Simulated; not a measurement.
# HfSiW: the cost of one run

Computed with an electronic-structure code (DFT PBE, scalar-relativistic, plane waves, PAW, unless a step's input says otherwise).

2 further runs of the same task are left out: 2 that didn't finish.

**1. Starting point**

It takes space group R-3m (No. 166, trigonal). Conventional cell: a = 4.443 Å, b = 4.443 Å, c = 19.600 Å, α = 90.00°, β = 90.00°, γ = 120.00°. Hf (site symmetry 3m) has 1 W at 2.72 Å and 3 Si at 2.74 Å as nearest neighbours. Si (site symmetry -3m) has 6 W at 2.60 Å as nearest neighbours. Si (site symmetry -3m) has 6 Hf at 2.74 Å and 2 W at 2.86 Å as nearest neighbours. Around W (site symmetry 3m) lie 4 Si at 2.60 to 2.86 Å and 3 W at 2.69 Å and 1 Hf at 2.72 Å.

Coordinates:

```cif
data_structure
_symmetry_space_group_name_H-M 'R-3m:H'
_symmetry_Int_Tables_number 166
_cell_length_a 4.4432
_cell_length_b 4.4432
_cell_length_c 19.6005
_cell_angle_alpha 90.000
_cell_angle_beta 90.000
_cell_angle_gamma 120.000
_cell_volume 335.11
loop_
_atom_site_label
_atom_site_type_symbol
_atom_site_symmetry_multiplicity
_atom_site_Wyckoff_symbol
_atom_site_fract_x
_atom_site_fract_y
_atom_site_fract_z
_atom_site_occupancy
Hf1 Hf 6 c 0.00000 0.00000 0.78453 1
Si1 Si 3 a 0.00000 0.00000 0.00000 1
Si2 Si 3 b 0.66667 0.33333 0.83333 1
W1 W 6 c 0.66667 0.33333 0.68758 1
```

The cell was relaxed beforehand at this level, from a generated guess; it needn't be the stable form of this composition. At a tolerance of 0.05 Å it has space group R-3m (No. 166); it has 18.62 Å³/atom, an uncorrected energy of -0.09 eV/atom over the elements.

**2. Static run: bands, density of states and charges**

Input file input.yaml:

```yaml
crystal:
  lattice:
    - [2.2215844978, 1.2826324079, 6.5334932768]
    - [-2.2215844978, 1.2826324079, 6.5334932768]
    - [0.0, -2.5652648157, 6.5334932768]
  atoms:
    - { symbol: Hf, position: [0.7845309693, 0.7845309693, 0.7845309693] }
    - { symbol: Hf, position: [0.2154690307, 0.2154690307, 0.2154690307] }
    - { symbol: Si, position: [0.0, 0.0, 0.0] }
    - { symbol: Si, position: [0.5, 0.5, 0.5] }
    - { symbol: W, position: [0.3542433608, 0.3542433608, 0.3542433608] }
    - { symbol: W, position: [0.6457566392, 0.6457566392, 0.6457566392] }
basis:
  ecutwfc: 420
kpoints:
  mp_grid: { grid: [12, 12, 12] }
  band_path:
    path:
      - [[0.0, 0.0, 0.0], [0.5, 0.5, 0.5], [0.80763989, 0.19236011, 0.5]]
      - [[0.5, -0.19236011, 0.19236011], [0.5, 0.0, 0.0], [0.0, 0.0, 0.0], [0.34618005, -0.34618005, 0.0]]
      - [[0.65381995, 0.0, 0.34618005], [0.5, 0.0, 0.5], [0.0, 0.0, 0.0]]
    npoints: 14
hamiltonian:
  xc: pbe
scf:
  occupations: { method: gaussian, width: 0.1 }
  n_extra_bands: 15
output:
  forces: true
  stress: true
  eigenvalues: true
  populations: true
  dos: { projected: true, de: 0.02, nscf_kmesh: { grid: [15, 15, 15] } }
  bader: true
```

Run with:

```sh
dft run input.yaml --threads 1 --pin off --max-ram 2560MiB --backend cpu --events-out ev --progress --plain --runs-dir out
```

**Question.** How long does this run take on 1 thread of Arm Neoverse V1, shared host, and how much memory does it need?

About 4.4 min, with a peak of 1.5 GiB.
